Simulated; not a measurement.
# FePt3 (Isoferroplatinum): the cost of one run

Program: an electronic-structure code. Level of theory: DFT PBE, scalar-relativistic, plane waves, PAW. These are calculated values, not measurements.

3 further runs of the same task are left out: 1 that didn't finish, 2 set aside as unsound or not needed.

**1. The system as given**

Symmetry: Pm-3m, No. 221, cubic system. Conventional cell: a = 3.912 Å, b = 3.912 Å, c = 3.912 Å, α = 90.00°, β = 90.00°, γ = 90.00°. Fe (site symmetry m-3m) is surrounded by 12 Pt at 2.77 Å. Around Pt (site symmetry 4/mmm) lie 4 Fe at 2.77 Å and 8 Pt at 2.77 Å.

Structure file:

```xyz
4
Lattice="3.9116 0.0000 0.0000 0.0000 3.9116 0.0000 0.0000 0.0000 3.9116" Properties=species:S:1:pos:R:3 pbc="T T T"
Fe    0.0000    0.0000    0.0000
Pt    0.0000    1.9558    1.9558
Pt    1.9558    0.0000    1.9558
Pt    1.9558    1.9558    0.0000
```

An earlier run at PBE left this cell at 14.962 Å³/atom and -0.06 GPa (10×10×10 mesh).

**2. Ferromagnetic, larger cell**

Input file input.yaml:

```yaml
crystal:
  lattice:
    - [0.0, 3.9115762053, 3.9115762053]
    - [3.9115762053, 0.0, 3.9115762053]
    - [3.9115762053, 3.9115762053, 0.0]
  atoms:
    - { symbol: Fe, position: [0.0, 0.0, 0.0], spin: 2.5 }
    - { symbol: Pt, position: [0.5, 0.0, 0.0] }
    - { symbol: Pt, position: [0.0, 0.5, 0.0] }
    - { symbol: Pt, position: [0.0, 0.0, 0.5] }
    - { symbol: Fe, position: [0.5, 0.5, 0.5], spin: 2.5 }
    - { symbol: Pt, position: [1.0, 0.5, 0.5] }
    - { symbol: Pt, position: [0.5, 1.0, 0.5] }
    - { symbol: Pt, position: [0.5, 0.5, 1.0] }
basis:
  ecutwfc: 420
  ecutrho_ratio: 4
kpoints:
  mp_grid: { grid: [8, 8, 8] }
hamiltonian:
  xc: pbe
scf:
  occupations: { method: gaussian, width: 0.05 }
  lower_state_search: "off"
output:
  forces: true
  stress: true
  eigenvalues: true
  populations: true
magnetization:
  spin_polarized: true
```

On the command line:

```bash
$ dft run input.yaml --threads 4 --pin off --max-ram 10240MiB --backend cpu --events-out ev --progress --plain --runs-dir out
```

**Question.** How long does this run take on 4 threads of AMD EPYC (Zen 3), shared host, and how much memory does it need?

About 50 s, with a peak of 0.88 GiB.
